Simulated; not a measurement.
# CaB2O6: from a guess to a relaxed structure, part 2 of 2

Aim: relax a trial structure of CaB2O6 and see where it ends.

DFT PBE, scalar-relativistic, plane waves, PAW.

## 4. Relaxation on the finer mesh

input.yaml

```yaml
crystal:
  lattice:
    - [0.0, 3.37531174, 3.37531174]
    - [3.37531174, 0.0, 3.37531174]
    - [3.37531174, 3.37531174, 0.0]
  atoms:
    - { symbol: Ca, position: [0.0, 0.0, 0.0] }
    - { symbol: B, position: [0.75, 0.75, 0.75] }
    - { symbol: B, position: [0.25, 0.25, 0.25] }
    - { symbol: O, position: [0.5, 0.0, 0.0], spin: 0.55 }
    - { symbol: O, position: [0.0, 0.5, 0.5], spin: 0.55 }
    - { symbol: O, position: [0.0, 0.5, 0.0], spin: 0.55 }
    - { symbol: O, position: [0.5, 0.0, 0.5], spin: 0.55 }
    - { symbol: O, position: [0.0, 0.0, 0.5], spin: 0.55 }
    - { symbol: O, position: [0.5, 0.5, 0.0], spin: 0.55 }
basis:
  ecutwfc: 420
kpoints:
  mp_grid: { grid: [10, 10, 10] }
hamiltonian:
  xc: pbe
scf:
  occupations: { method: gaussian, width: 0.1 }
output:
  forces: true
  stress: true
  eigenvalues: true
  populations: true
magnetization:
  spin_polarized: true
relax:
  adjacent_minimum: "off"
  f_tol: 0.01
  max_steps: 80
  cell: { stress_tol: 0.05 }
```

The run is started by

```
> dft run input.yaml --threads 1 --pin off --max-ram 2048MiB --backend cpu --events-out ev --progress --plain --runs-dir out
```

What it wrote:

```text
Warning: RAYON_NUM_THREADS=1 ignored (pool sized by the plan → 1); use --threads N
Engine: dft, x86_64-unknown-linux-gnu
Pseudopotentials: kind: paw
Pseudopotential: Ca, paw, valence charge 10, recommended cutoff 420 eV (normal), Ca.paw
Pseudopotential: B, paw, valence charge 3, recommended cutoff 420 eV (normal), B.paw
Pseudopotential: O, paw, valence charge 6, recommended cutoff 420 eV (normal), O.paw
Functional definition: PBE
  parameter kappa = 0.804
  parameter beta = 0.06672455060314922
  exchange = pbe_x(kappa = kappa, mu = beta*pi^2/3)
  correlation = pbe_c(beta = beta)
Crystal: 9 atoms, lattice volume = 76.908 Å³
Basis set: ecut = 420 eV, 1459 PW (Γ), exchange–correlation on 64×64×64 points (8 copies of the dense FFT grid, shifted against one another)
Bands: 37, of which v1, the nominal top of the filled ones, is band 26 counted from 1 (25 counted from 0)
Symmetry: 48 space group operations
Space group: Fm-3m (ITA 225), of the structure as read, at distance tolerance 4.3e-5 Å
Magnetic group: BNS 225.116 (UNI 1618), of the structure as read, at distance tolerance 4.3e-5 Å
k-points: 47 of 1000
Non-local potential: Ca, projectors of the file, l = 0: 3, l = 1: 2, l = 2: 2
Non-local potential: B, projectors of the file, l = 0: 2, l = 1: 2, l = 2: 1
Non-local potential: O, projectors of the file, l = 0: 2, l = 1: 2, l = 2: 1
PAW form: soft (Blöchl's): semilocal exchange-correlation on the pseudo side does not see the compensation charge
PAW one-centre angular grid: Ca, 110 points (default); XC on 64 Gauss nodes
PAW one-centre angular grid: B, 110 points (default); XC on 64 Gauss nodes
PAW one-centre angular grid: O, 110 points (default); XC on 64 Gauss nodes
Initial density: superposition of atomic densities (chi_scale 0.1, normalization cell, long waves kept (reshape's long-wave potential 0.00 eV rms))
Starting moments: Σ|m| = 3.3 μB on 6 of 9 sites
Initial wavefunctions: pseudopotential atomic-orbital guess
Functional: x = pbe(κ = 0.804, μ = 0.2195149727645171), c = pbe(β = 0.06672455060314922)
SCF iter   1: F=—  HF=-5529.762666 eV  |F-HF|=—  |Δ(HF+E_count)|=         —  Δρ=5.42e-2 (↑4.17e-2 ↓5.42e-2)  dr2=9.57e0  dr2_m=2.48e-1  M=2.029 μB ∫|m|=2.265 μB  β_m=0.30  ethr=3.10e-3  ⟨swp⟩=10.9  Hψ=20176  notcnv=0  defer=14
preconditioner: auto → Kerker (q_TF=auto, 2.556 Å⁻¹)  [metal: Δε(μ)=0.008 eV  Ē_g=15.102 eV  σ=0.100 eV  W_gap=0.04  n_scr=14 (ndim 8)  ℏωp=29.9 eV  f_vac=0.021  D(μ)=7.94/eV (n_scr^D=112)]
spin=Collinear: Kerker preconditioning applied to the charge; magnetization (m = ρ↑ − ρ↓) channel mixes plain (no charge-response kernel on spin).
SCF iter   2: F=—  HF=-5528.258234 eV  |F-HF|=—  |Δ(HF+E_count)|=    1.50e0  Δρ=3.90e-2 (↑2.99e-2 ↓3.90e-2)  dr2=5.33e0  dr2_m=1.29e-1  M=2.111 μB ∫|m|=2.293 μB  β_m=0.30  ethr=3.10e-3  ⟨swp⟩=3.0  Hψ=7644  notcnv=0  defer=263
SCF iter   3: F=—  HF=-5526.284300 eV  |F-HF|=—  |Δ(HF+E_count)|=    1.97e0  Δρ=1.70e-2 (↑1.70e-2 ↓1.07e-2)  dr2=5.40e-1  dr2_m=5.49e-2  M=2.290 μB ∫|m|=2.412 μB  β_m=0.30  ethr=3.10e-3  ⟨swp⟩=3.4  Hψ=9709  notcnv=0  defer=285
SCF iter   4: F=—  HF=-5526.166200 eV  |F-HF|=—  |Δ(HF+E_count)|=   1.18e-1  Δρ=1.49e-2 (↑1.49e-2 ↓8.76e-3)  dr2=2.48e-1  dr2_m=3.09e-2  M=2.342 μB ∫|m|=2.456 μB  β_m=1.00  ethr=1.04e-3  ⟨swp⟩=2.7  Hψ=5056  notcnv=0  defer=272
SCF iter   5: F=—  HF=-5526.114139 eV  |F-HF|=—  |Δ(HF+E_count)|=   5.21e-2  Δρ=4.51e-3 (↑4.51e-3 ↓4.00e-3)  dr2=3.04e-2  dr2_m=4.39e-3  M=2.431 μB ∫|m|=2.547 μB  β_m=1.00  ethr=4.77e-4  ⟨swp⟩=2.3  Hψ=6552  notcnv=0  defer=276
SCF iter   6: F=—  HF=-5526.120181 eV  |F-HF|=—  |Δ(HF+E_count)|=   6.04e-3  Δρ=3.76e-3 (↑3.76e-3 ↓3.31e-3)  dr2=2.17e-2  dr2_m=3.47e-3  M=2.536 μB ∫|m|=2.651 μB  β_m=1.00  ethr=5.85e-5  ⟨swp⟩=1.1  Hψ=3407  notcnv=0  defer=268
SCF iter   7: F=—  HF=-5526.135238 eV  |F-HF|=—  |Δ(HF+E_count)|=   1.51e-2  Δρ=2.77e-3 (↑1.50e-3 ↓2.77e-3)  dr2=3.89e-3  dr2_m=2.28e-3  M=2.631 μB ∫|m|=2.747 μB  β_m=1.00  ethr=4.17e-5  ⟨swp⟩=2.0  Hψ=6398  notcnv=0  defer=268
SCF iter   8: F=—  HF=-5526.141006 eV  |F-HF|=—  |Δ(HF+E_count)|=   5.77e-3  Δρ=2.13e-3 (↑1.90e-3 ↓2.13e-3)  dr2=1.56e-3  dr2_m=2.40e-3  M=2.724 μB ∫|m|=2.842 μB  β_m=1.00  ethr=7.47e-6  ⟨swp⟩=2.2  Hψ=5387  notcnv=0  defer=268
SCF iter   9: F=—  HF=-5526.145232 eV  |F-HF|=—  |Δ(HF+E_count)|=   4.23e-3  Δρ=1.99e-3 (↑1.99e-3 ↓1.49e-3)  dr2=4.35e-4  dr2_m=2.04e-3  M=2.810 μB ∫|m|=2.931 μB  β_m=1.00  ethr=3.00e-6  ⟨swp⟩=2.0  Hψ=5745  notcnv=0  defer=267
SCF iter  10: F=—  HF=-5526.148808 eV  |F-HF|=—  |Δ(HF+E_count)|=   3.58e-3  Δρ=1.65e-3 (↑1.65e-3 ↓1.44e-3)  dr2=9.04e-5  dr2_m=1.67e-3  M=2.887 μB ∫|m|=3.011 μB  β_m=1.00  ethr=8.36e-7  ⟨swp⟩=2.1  Hψ=5660  notcnv=0  defer=267
SCF iter  11: F=—  HF=-5526.151700 eV  |F-HF|=—  |Δ(HF+E_count)|=   2.89e-3  Δρ=1.50e-3 (↑1.50e-3 ↓1.42e-3)  dr2=2.13e-5  dr2_m=1.48e-3  M=2.959 μB ∫|m|=3.087 μB  β_m=1.00  ethr=1.74e-7  ⟨swp⟩=2.5  Hψ=6134  notcnv=0  defer=269
SCF iter  12: F=—  HF=-5526.154276 eV  |F-HF|=—  |Δ(HF+E_count)|=   2.58e-3  Δρ=1.46e-3 (↑1.46e-3 ↓1.34e-3)  dr2=6.08e-5  dr2_m=1.34e-3  M=3.027 μB ∫|m|=3.160 μB  β_m=1.00  ethr=4.09e-8  ⟨swp⟩=3.0  Hψ=6728  notcnv=0  defer=269
SCF iter  13: F=—  HF=-5526.156641 eV  |F-HF|=—  |Δ(HF+E_count)|=   2.36e-3  Δρ=1.52e-3 (↑1.52e-3 ↓1.28e-3)  dr2=2.49e-4  dr2_m=1.23e-3  M=3.093 μB ∫|m|=3.229 μB  β_m=1.00  ethr=4.09e-8  ⟨swp⟩=3.0  Hψ=6711  notcnv=0  defer=269
SCF iter  14: F=—  HF=-5526.158636 eV  |F-HF|=—  |Δ(HF+E_count)|=   2.00e-3  Δρ=1.35e-3 (↑1.35e-3 ↓1.15e-3)  dr2=1.35e-4  dr2_m=1.02e-3  M=3.152 μB ∫|m|=3.292 μB  β_m=1.00  ethr=4.09e-8  ⟨swp⟩=3.0  Hψ=7195  notcnv=0  defer=269
SCF iter  15: F=—  HF=-5526.160456 eV  |F-HF|=—  |Δ(HF+E_count)|=   1.82e-3  Δρ=1.29e-3 (↑1.29e-3 ↓1.04e-3)  dr2=1.71e-4  dr2_m=8.67e-4  M=3.207 μB ∫|m|=3.350 μB  β_m=0.30  ethr=4.09e-8  ⟨swp⟩=3.1  Hψ=6936  notcnv=0  defer=269
Mixer restart at iter 15: flushing history
spin-set hold released at iteration 15 (site moments' squared step at or under half its running peak, from the soft ceiling on): the magnetisation degrees of freedom join the quasi-Newton model from the next iteration; the mixer history was flushed
SCF iter  16: F=—  HF=-5526.162297 eV  |F-HF|=—  |Δ(HF+E_count)|=   1.84e-3  Δρ=1.44e-3 (↑1.44e-3 ↓1.25e-3)  dr2=1.21e-4  dr2_m=1.21e-3  M=3.234 μB ∫|m|=3.379 μB  β_m=0.49  ethr=4.09e-8  ⟨swp⟩=2.5  Hψ=5927  notcnv=0  defer=269
SCF iter  17: F=—  HF=-5526.165549 eV  |F-HF|=—  |Δ(HF+E_count)|=   3.25e-3  Δρ=1.60e-3 (↑1.60e-3 ↓1.47e-3)  dr2=6.51e-5  dr2_m=1.63e-3  M=3.325 μB ∫|m|=3.476 μB  β_m=0.17  ethr=4.09e-8  ⟨swp⟩=3.0  Hψ=6985  notcnv=0  defer=269
SCF iter  18: F=—  HF=-5526.166713 eV  |F-HF|=—  |Δ(HF+E_count)|=   1.16e-3  Δρ=1.08e-3 (↑1.08e-3 ↓9.44e-4)  dr2=6.06e-5  dr2_m=6.99e-4  M=3.394 μB ∫|m|=3.551 μB  β_m=0.40  ethr=4.09e-8  ⟨swp⟩=3.1  Hψ=6942  notcnv=0  defer=269
SCF iter  19: F=—  HF=-5526.169174 eV  |F-HF|=—  |Δ(HF+E_count)|=   2.46e-3  Δρ=1.63e-4 (↑1.63e-4 ↓7.49e-5)  dr2=1.76e-5  dr2_m=7.68e-6  M=3.599 μB ∫|m|=3.774 μB  β_m=0.78  ethr=4.09e-8  ⟨swp⟩=3.5  Hψ=8220  notcnv=0  defer=269
SCF iter  20: F=—  HF=-5526.169238 eV  |F-HF|=—  |Δ(HF+E_count)|=   6.34e-5  Δρ=8.65e-5 (↑6.83e-5 ↓8.65e-5)  dr2=5.78e-6  dr2_m=3.79e-6  M=3.632 μB ∫|m|=3.811 μB  β_m=0.89  ethr=3.39e-8  ⟨swp⟩=2.5  Hψ=6151  notcnv=0  defer=269
SCF iter  21: F=—  HF=-5526.169242 eV  |F-HF|=—  |Δ(HF+E_count)|=   4.20e-6  Δρ=5.51e-5 (↑5.51e-5 ↓4.68e-5)  dr2=1.04e-6  dr2_m=1.63e-6  M=3.619 μB ∫|m|=3.796 μB  β_m=0.94  ethr=1.11e-8  ⟨swp⟩=2.5  Hψ=5787  notcnv=0  defer=269
SCF iter  22: F=—  HF=-5526.169244 eV  |F-HF|=—  |Δ(HF+E_count)|=   2.53e-6  Δρ=1.40e-5 (↑1.40e-5 ↓1.16e-5)  dr2=2.29e-7  dr2_m=8.82e-8  M=3.627 μB ∫|m|=3.805 μB  β_m=0.97  ethr=2.01e-9  ⟨swp⟩=2.5  Hψ=5864  notcnv=0  defer=269
iter 23 did not close the SCF: its close was put off until two iterations running show no level that it waits for move by more than its bar (scf_convergence_deferred on its scf_iter line)
SCF iter  23: F=-5526.169245 eV  HF=-5526.169245 eV  |F-HF|=6.79e-8  |Δ(HF+E_count)|=   3.84e-7  Δρ=3.56e-6 (↑2.73e-6 ↓3.56e-6)  dr2=5.85e-8  dr2_m=2.20e-9  M=3.625 μB ∫|m|=3.804 μB  β_m=0.99  ethr=1.92e-10  ⟨swp⟩=11.4  Hψ=16190  notcnv=0
iter 24 did not close the SCF: its close was put off until two iterations running show no level that it waits for move by more than its bar (scf_convergence_deferred on its scf_iter line)
SCF iter  24: F=-5526.169245 eV  HF=-5526.169245 eV  |F-HF|=4.91e-9  |Δ(HF+E_count)|=   7.18e-8  Δρ=3.97e-6 (↑3.30e-6 ↓3.97e-6)  dr2=2.46e-9  dr2_m=8.62e-9  M=3.625 μB ∫|m|=3.803 μB  β_m=0.91  ethr=1.12e-10  ⟨swp⟩=2.5  Hψ=11094  notcnv=0
SCF iter  25: F=-5526.169245 eV  HF=-5526.169245 eV  |F-HF|=1.36e-11  |Δ(HF+E_count)|=   1.63e-8  Δρ=7.06e-7 (↑7.06e-7 ↓4.16e-7)  dr2=1.89e-10  dr2_m=1.86e-10  M=3.625 μB ∫|m|=3.803 μB  ethr=4.73e-12  ⟨swp⟩=1.1  Hψ=10270  notcnv=0
SCF 1 converged in 25 iterations: F = -5526.169245 eV  dr2 = 1.89e-10
relax step   1: F+E_penalty+E_count = -5526.16924473 eV  Δ(F+E_penalty+E_count) = +0.000e0 eV  max|allowed force component| = 2.313e-18 eV/Å  Δτ_max = 0.0000 Å  P = +2.494 GPa  Ω = 76.908 Å³  (25 SCF iters, dr2 threshold 1.00e-7 eV, accepted)
[... 16 lines left out ...]
relax step   2: F+E_penalty+E_count = -5526.17211695 eV  Δ(F+E_penalty+E_count) = -2.872e-3 eV  max|allowed force component| = 4.883e-18 eV/Å  Δτ_max = 0.0000 Å  P = +1.060 GPa  Ω = 77.504 Å³  energy of the carried Pulay correction = -3.730e-3 eV  (7 SCF iters, dr2 threshold 9.00e-7 eV, accepted)
[... 13 lines left out ...]
relax step   3: F+E_penalty+E_count = -5526.17082923 eV  Δ(F+E_penalty+E_count) = +1.288e-3 eV  max|allowed force component| = 5.397e-18 eV/Å  Δτ_max = 0.0000 Å  P = +0.009 GPa  Ω = 77.951 Å³  energy of the carried Pulay correction = -6.508e-3 eV  (6 SCF iters, dr2 threshold 9.00e-7 eV, accepted)
[... 13 lines left out ...]
relax step   4: F+E_penalty+E_count = -5526.17770075 eV  Δ(F+E_penalty+E_count) = -6.872e-3 eV  max|allowed force component| = 4.112e-18 eV/Å  Δτ_max = 0.0000 Å  P = +0.179 GPa  Ω = 77.951 Å³  stress off target by 1.79e-1 GPa  SCF on the basis re-selected at this cell (its energy is not comparable with the rows above)  (7 SCF iters)
[... 13 lines left out ...]
relax step   5: F+E_penalty+E_count = -5526.17726503 eV  Δ(F+E_penalty+E_count) = +4.357e-4 eV  max|allowed force component| = 9.509e-18 eV/Å  Δτ_max = 0.0000 Å  P = +0.008 GPa  Ω = 78.028 Å³  energy of the carried Pulay correction = -4.803e-4 eV  (6 SCF iters, dr2 threshold 7.99e-8 eV, accepted)
[... 11 lines left out ...]
relax step   6: F+E_penalty+E_count = -5526.17792004 eV  Δ(F+E_penalty+E_count) = -6.550e-4 eV  max|allowed force component| = 7.967e-18 eV/Å  Δτ_max = 0.0000 Å  P = +0.014 GPa  Ω = 78.028 Å³  stress off target by 1.43e-2 GPa  SCF on the basis re-selected at this cell (its energy is not comparable with the rows above)  (6 SCF iters)
basis re-selected at this cell: Δ(F+E_penalty+E_count) = -6.550e-4 eV, ΔP = +0.006 GPa vs the last step (what re-selecting the basis moved, of the pressure what is left beyond the Pulay correction that the steps carried, after the strain that the cell walked since its last selection, with what the two solves' SCF thresholds leave and, on support functions, any second-order correction that the steps lacked; it is no measure of the basis error at this ecutwfc). This SCF's stress stands 1.43e-2 GPa from its target on what of the cell is left free (relax.cell.stress_tol is 5.00e-2 GPa) and its largest allowed force component is 7.97e-18 eV/Å (relax.f_tol is 1.00e-2 eV/Å): within both
SCF converged after 6 iterations
Magnetization: 3.7647 μB (27.8824 up, 24.1176 down)
Absolute magnetization: 3.9564 μB (∫|ρ↑−ρ↓|, with the PAW one-centre terms)
Spin contamination: 0.0182 ħ² per cell (⟨S²⟩ above its minimum at these occupations)
Per-site moments (μB) at R_I (Å): [(-0.0074085647039256195, 0.9892714701347448), (-0.022787913324519717, 0.6995205649666631), (-0.022787913324519682, 0.6995205649666631), (0.5306335587685875, 0.6995205649666631), (0.5306335587685871, 0.6995205649666631), (0.5306335587685874, 0.6995205649666631), (0.530633558768587, 0.6995205649666631), (0.5306335587685871, 0.6995205649666631), (0.5306335587685871, 0.6995205649666631)]
Free energy (F): -5526.177920 eV
Harris-Foulkes:  -5526.177920 eV  (|F-HF|=8.19e-12)
Internal energy: -5526.154958 eV  (E = F + TS)
E sigma→0 (E₀):  -5526.166439 eV
Entropy (-TS):   -0.022962 eV (-2.551 meV/atom)
Fermi energy:    6.985084 eV
--- Per-component energies (eV) ---
  E_band       = -142.230052
  E_kinetic    = 1415.429020
  E_local      = -2543.366928  (includes V_loc(G=0)·N_el)
  E_nonlocal   = 374.837047
  E_hartree    = 849.678559
  E_xc         = -639.483702
  E_vxc        = -806.710624  (∫ρ·V_xc dr)
  E_paw        = -1961.700536  (= ΣΔE_a)
  E_vpaw       = -281.790160  (= ΣTr[D̂ρ^β])
  E_aug_tail   = 0.014555  (compensation charges beyond the density's cutoff)
  E_ewald      = -3021.562971
  E_smearing   = -0.022962  (= −TS)
  E_closure    = 0.000000  (closes the sum)
  Σ components = -5526.177920   (vs F -5526.177920, Δ=0.00e0)
--- Forces (eV/Å), atoms counted from 1 ---
  atom   1  Ca    -0.00000000     0.00000000     0.00000000
  atom   2  B      0.00000000     0.00000000     0.00000000
  atom   3  B     -0.00000000    -0.00000000    -0.00000000
  atom   4  O      0.00000000     0.00000000     0.00000000
  atom   5  O      0.00000000    -0.00000000    -0.00000000
  atom   6  O      0.00000000    -0.00000000    -0.00000000
  atom   7  O      0.00000000    -0.00000000     0.00000000
  atom   8  O      0.00000000    -0.00000000     0.00000000
  atom   9  O      0.00000000    -0.00000000    -0.00000000
  max |Σ_I F_I| component: 1.16e-18 eV/Å
--- Stress (GPa, compression-positive) ---
        0.014280      -0.000000      -0.000000
        0.000000       0.014280      -0.000000
       -0.000000      -0.000000       0.014280
  P = ⅓ Tr σ = 0.0143 GPa (0.143 kbar)
--- Band table (eV; the first three rows and the last of 94) ---
  k-point 0 ↑: bands = ["-30.0982", "-13.8364", "-11.3516", "-11.3516", "-11.3516", "-11.2068", "-11.2068", "-11.2068", "-9.6378", "-9.6378", "-4.1307", "-0.3947", "-0.3947", "-0.3947", "2.3941", "2.3941", "2.3941", "5.5030", "5.5030", "5.5030", "5.7334", "5.7334", "6.1790", "6.1790", "6.1790", "7.0925", "7.0925", "7.0925", "11.1436", "14.4256", "14.4256", "14.4256", "14.8773", "14.8773", "15.6749", "15.6749", "15.6749"]
[... 3 lines left out ...]
--- Relaxed structure (4 steps of the walk, 4 accepted, 2 SCFs on fresh bases) ---
  F+E_penalty+E_count = -5526.17792004 eV   max|allowed force component| = 7.967e-18 eV/Å   (the final SCF, on the basis selected at the relaxed cell)
  cell:  # Å, volume = 78.0278 Å³
    - [-9.633437749693226e-35, 3.3916148604444274, 3.3916148604444274]
    - [3.3916148604444274, -1.343506297736142e-34, 3.3916148604444274]
    - [3.3916148604444274, 3.3916148604444274, -1.3693812338406899e-34]
  atoms:
    - { symbol: Ca, position: [1.9128515839112975e-35, -1.7628909399978387e-35, -1.053958979788571e-35] }
    - { symbol: B, position: [0.75, 0.75, 0.75] }
    - { symbol: B, position: [0.25, 0.25, 0.25] }
    - { symbol: O, position: [0.5, 0.0, 0.0] }
    - { symbol: O, position: [0.0, 0.5, 0.5] }
    - { symbol: O, position: [0.0, 0.5, 0.0] }
    - { symbol: O, position: [0.5, 0.0, 0.5] }
    - { symbol: O, position: [-1.0634962959133692e-35, -1.0634962959133692e-35, 0.5] }
    - { symbol: O, position: [0.5, 0.5, 0.0] }
--- Löwdin populations: 9 sites ---
  site symbol       q [e]    m [muB]
     0     Ca      8.1802    -0.0022
     1      B      2.4906    -0.0745
     2      B      2.4906    -0.0745
     3      O      6.4027     0.6588
     4      O      6.4027     0.6588
     5      O      6.4027     0.6588
     6      O      6.4027     0.6588
     7      O      6.4027     0.6588
     8      O      6.4027     0.6588
  spilling = 0.008117 (of n_electrons = 52.000000)
```

It took 93 s on 1 thread of AMD EPYC 7R13 (Zen 3), shared host; peak memory 0.56 GiB.

The steps of the relaxation:

```csv
step,energy from step 1 (eV/cell),largest force component (eV/Å),pressure (GPa),volume (Å³)
1,0.0000,0.0000,2.49,76.91
2,-0.0029,0.0000,1.06,77.50
3,-0.0016,0.0000,0.01,77.95
4,-0.0085,0.0000,0.18,77.95
5,-0.0080,0.0000,0.01,78.03
6,-0.0087,0.0000,0.01,78.03
```

Step 1 is the start. Steps 4, 6 each repeat the geometry before them on a plane-wave basis chosen anew, so the energy can jump there without any move.

Lengths and angles in the start's conventional setting:

|  | before | after | change |
| --- | --- | --- | --- |
| a (Å) | 6.751 | 6.783 | +0.5 % |
| b (Å) | 6.751 | 6.783 | +0.5 % |
| c (Å) | 6.751 | 6.783 | +0.5 % |
| volume (Å³/atom) | 8.55 | 8.67 | +1.5 % |
| shortest distance (Å) | 1.688 | 1.696 | +0.5 % |
| space group (0.01 Å) | Fm-3m | Fm-3m | same |

The run keeps the 48 symmetry operations of the start, so it could not have lowered the symmetry.

By site:

| atom | moment in the atom's sphere (μB) | Löwdin electrons |
| --- | --- | --- |
| Ca1 | -0.01 | 8.18 |
| B2 | -0.02 | 2.49 |
| B3 | -0.02 | 2.49 |
| O4 | 0.53 | 6.40 |
| O5 | 0.53 | 6.40 |
| O6 | 0.53 | 6.40 |
| O7 | 0.53 | 6.40 |
| O8 | 0.53 | 6.40 |
| O9 | 0.53 | 6.40 |

The Löwdin counts miss 0.42 of the 52 electrons, which the atomic orbitals do not span, so they are no charges.

## 5. Outcome

This closing draws on all 2 parts. Changes of volume or cell count from the first structure of part 1.

```
                                                              quantity                                                                      value
                                symmetry at the end (tolerance 0.05 Å)                                                space group Fm-3m (No. 225)
                                                     conventional cell  a = 6.783 Å, b = 6.783 Å, c = 6.783 Å, α = 90.00°, β = 90.00°, γ = 90.00°
                                                                volume                                                               8.67 Å³/atom
energy over the elements (uncorrected; H, N, O, F and Cl as molecules)                                                              -0.85 eV/atom
                                                       gap on the mesh                                                               none (metal)
                                                          total moment                                                               3.76 μB/cell
```

In words: The space group Fm-3m (No. 225) is kept, and the volume per atom grows by 1.5 % from the first guess. A negative formation energy is needed for stability but isn't enough; other structures and compounds were not set against it here. No finished test with a distortion of lower symmetry is shown, so the end may be a saddle point. Other magnetic orders were not searched.
